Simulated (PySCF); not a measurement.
# HF/def2-SVPD (core potential) run of SnNH4F (SMILES [NH2][SnH2][F])

What is the vertical singlet–triplet gap of SnNH4F at HF/def2-SVPD (core potential)? The job is set up through a Python script.

Program for the calculation: PySCF 2.14.0.

### Step 1. The molecule

SnNH4F has 7 atoms, charge 0, and is taken as a singlet. SMILES: `[NH2][SnH2][F]`. The coordinates come from a PBE0-D4/def2-TZVP relaxation. This is one conformer, not always the lowest.

Bond lengths: N1–Sn2 1.995 Å, Sn2–F3 1.926 Å, N1–H4 1.008 Å, N1–H5 1.008 Å, Sn2–H6 1.699 Å, Sn2–H7 1.699 Å. Angles: N1–Sn2–F3 105.2°, N1–Sn2–H6 111.6°, N1–Sn2–H7 111.8°, F3–Sn2–H6 103.8°, F3–Sn2–H7 103.8°, Sn2–N1–H4 117.7°, Sn2–N1–H5 117.8°, H6–Sn2–H7 119.0°, H4–N1–H5 110.3°.

### Step 2. The energy at HF/def2-SVPD (core potential)

Input file geometry.xyz:

```xyz
7
FH4NSn
N     -0.824600     0.088300    -0.943000
Sn     0.497700    -0.065100     0.542900
F      0.233900    -1.827500     1.272400
H     -1.584200     0.741400    -0.829600
H     -0.469500     0.125500    -1.885700
H      0.113100     0.971100     1.833800
H      2.094900    -0.101800    -0.036600
```

Input file calc.py:

```python
from pyscf import gto, scf

molecule = gto.Mole()
molecule.atom = 'geometry.xyz'
molecule.verbose = 4
molecule.basis = 'def2-svpd'
molecule.max_memory = 1860
molecule.ecp = {'Sn': 'def2-svp'}
molecule.build()

myscf = scf.RHF(molecule)
myscf.conv_tol = 1e-10
myscf.kernel()
if not myscf.converged:
    myscf = myscf.newton().run(myscf.mo_coeff, myscf.mo_occ)

etot = myscf.e_tot
print('E(%s) = %.9f' % ('HF', etot))
```

Run with:

```console
$ OMP_NUM_THREADS=1 python calc.py
```

The log of the run:

```text
PySCF version 2.14.0

[INPUT] num. atoms = 7
[INPUT] num. electrons = 42
[INPUT] charge = 0
[INPUT] spin (= nelec alpha-beta = 2S) = 0
[INPUT] symmetry False subgroup None
[INPUT] Mole.unit = angstrom
[INPUT] Symbol           X                Y                Z      unit          X                Y                Z       unit  Magmom
[INPUT]  1 N     -0.824600000000   0.088300000000  -0.943000000000 AA   -1.558268162316   0.166862816799  -1.782011735465 Bohr   0.0
[INPUT]  2 Sn     0.497700000000  -0.065100000000   0.542900000000 AA    0.940516692196  -0.123021170709   1.025932313026 Bohr   0.0
[INPUT]  3 F      0.233900000000  -1.827500000000   1.272400000000 AA    0.442006940536  -3.453474492643   2.404487520897 Bohr   0.0
[INPUT]  4 H     -1.584200000000   0.741400000000  -0.829600000000 AA   -2.993704126536   1.401042948753  -1.567716792939 Bohr   0.0
[INPUT]  5 H     -0.469500000000   0.125500000000  -1.885700000000 AA   -0.887226415483   0.237160628633  -3.563456553092 Bohr   0.0
[INPUT]  6 H      0.113100000000   0.971100000000   1.833800000000 AA    0.213728024688   1.835113039565   3.465379767227 Bohr   0.0
[INPUT]  7 H      2.094900000000  -0.101800000000  -0.036600000000 AA    3.958787258351  -0.192374119481  -0.069163976159 Bohr   0.0

nuclear repulsion = 145.283382834224
number of shells = 45
number of NR pGTOs = 170
number of NR cGTOs = 107
basis = def2-svpd
ecp = {'Sn': 'def2-svp'}

******** <class 'pyscf.scf.hf.RHF'> ********
method = RHF
initial guess = minao
damping factor = 0
level_shift factor = 0
DIIS = <class 'pyscf.scf.diis.CDIIS'>
diis_start_cycle = 1
diis_space = 8
diis_damp = 0
SCF conv_tol = 1e-10
SCF conv_tol_grad = None
SCF max_cycles = 50
direct_scf = True
direct_scf_tol = 1e-13
Set gradient conv threshold to 1e-05
Initial guess from minao.
init E= -345.171248242978
  HOMO = -0.701154297358965  LUMO = -0.517452214134515  gap/eV = 4.99879
cycle= 1 E= -368.761561070433  delta_E= -23.6  |g|= 1.77  |ddm|= 7.69
  HOMO = -0.326859700308124  LUMO = 0.0644598761295008  gap/eV = 10.64835
cycle= 2 E= -369.375526724154  delta_E= -0.614  |g|= 0.766  |ddm|= 5.19
  HOMO = -0.389665976489603  LUMO = 0.0693820446552589  gap/eV = 12.49133
cycle= 3 E= -369.463240708485  delta_E= -0.0877  |g|= 0.0876  |ddm|= 1.02
  HOMO = -0.4221285284573  LUMO = 0.0686475677311791  gap/eV = 13.35470
cycle= 4 E= -369.465248915948  delta_E= -0.00201  |g|= 0.0473  |ddm|= 0.156
  HOMO = -0.414108282082449  LUMO = 0.0694585887499722  gap/eV = 13.15852
cycle= 5 E= -369.465745584178  delta_E= -0.000497  |g|= 0.00842  |ddm|= 0.0703
  HOMO = -0.414918843554563  LUMO = 0.0695569957611598  gap/eV = 13.18326
cycle= 6 E= -369.465792876081  delta_E= -4.73e-05  |g|= 0.00172  |ddm|= 0.0342
  HOMO = -0.415345875334097  LUMO = 0.069561019156538  gap/eV = 13.19499
cycle= 7 E= -369.465794725925  delta_E= -1.85e-06  |g|= 0.00093  |ddm|= 0.0037
  HOMO = -0.415225803155767  LUMO = 0.0695736026660564  gap/eV = 13.19206
cycle= 8 E= -369.465795229072  delta_E= -5.03e-07  |g|= 0.000233  |ddm|= 0.00203
  HOMO = -0.415290236990408  LUMO = 0.0695733549069566  gap/eV = 13.19381
cycle= 9 E= -369.465795274879  delta_E= -4.58e-08  |g|= 6.4e-05  |ddm|= 0.00086
  HOMO = -0.41530352662696  LUMO = 0.0695725366974112  gap/eV = 13.19415
cycle= 10 E= -369.465795278851  delta_E= -3.97e-09  |g|= 1.48e-05  |ddm|= 0.000288
  HOMO = -0.415304949595107  LUMO = 0.0695725520075033  gap/eV = 13.19419
cycle= 11 E= -369.465795279053  delta_E= -2.02e-10  |g|= 2.72e-06  |ddm|= 6.37e-05
  HOMO = -0.415305128055955  LUMO = 0.0695725396137834  gap/eV = 13.19419
cycle= 12 E= -369.46579527906  delta_E= -7.5e-12  |g|= 7.36e-07  |ddm|= 1.02e-05
  HOMO = -0.41530513998849  LUMO = 0.0695725398947326  gap/eV = 13.19419
Extra cycle  E= -369.465795279061  delta_E= -5.68e-13  |g|= 3.57e-07  |ddm|= 1.88e-06
converged SCF energy = -369.465795279061
E(HF) = -369.465795279
```

It took 2.8 s on 1 thread of Arm Neoverse V1, shared host; peak memory 0.23 GiB.

### Step 3. The triplet

Input file job.py:

```python
from pyscf import gto

molecule = gto.Mole()
molecule.atom = '''
N     -1.558268     0.166863    -1.782012
Sn     0.940517    -0.123021     1.025932
F      0.442007    -3.453474     2.404488
H     -2.993704     1.401043    -1.567717
H     -0.887226     0.237161    -3.563457
H      0.213728     1.835113     3.465380
H      3.958787    -0.192374    -0.069164
'''
molecule.spin = 2
molecule.unit = 'bohr'
molecule.verbose = 3
molecule.basis = 'def2-svpd'
molecule.max_memory = 1860
molecule.ecp = {'Sn': 'def2-svp'}
molecule.build()

mf = molecule.UHF()
mf.conv_tol = 1e-10
mf.kernel()
if not mf.converged:
    mf = mf.newton().run(mf.mo_coeff, mf.mo_occ)

e_final = mf.e_tot
print('E = %.10f Eh' % e_final)
```

Run with:

```console
$ OMP_NUM_THREADS=1 python job.py
```

The log of the run:

```text
WARN: HOMO -0.517452202775171 >= LUMO -0.701154284535161

WARN: HOMO -0.00866272810310775 >= LUMO -0.146079010334436

WARN: HOMO -0.0572270614126609 >= LUMO -0.065022751418784

converged SCF energy = -369.281001159256  <S^2> = 2.010867  2S+1 = 3.0072359
E = -369.2810011593 Eh
```

Run time: 6.3 s. Hardware: 1 thread of Arm Neoverse V1, shared host; peak memory 0.25 GiB.

### Step 4. Outcome

At HF/def2-SVPD (core potential):

```
                                        quantity          value
                           singlet: total energy  -369.46580 Eh
                          singlet: dipole moment         4.10 D
                            singlet: HOMO energy      -11.30 eV
                            singlet: LUMO energy        1.89 eV
                          singlet: HOMO–LUMO gap       13.19 eV
                           triplet: total energy  -369.28100 Eh
                          triplet: dipole moment         2.75 D
     triplet: HOMO energy (highest over α and β)       -4.04 eV
      triplet: LUMO energy (lowest over α and β)       -0.87 eV
                                   triplet: ⟨S²⟩          2.011
vertical energy of the triplet above the singlet       5.029 eV
```

In words: At this shape the triplet lies 5.03 eV (116 kcal/mol) above the singlet. Mulliken charges (singlet) run from -0.77 on F3 to +1.34 on Sn2; in a basis this large or diffuse they mean little.
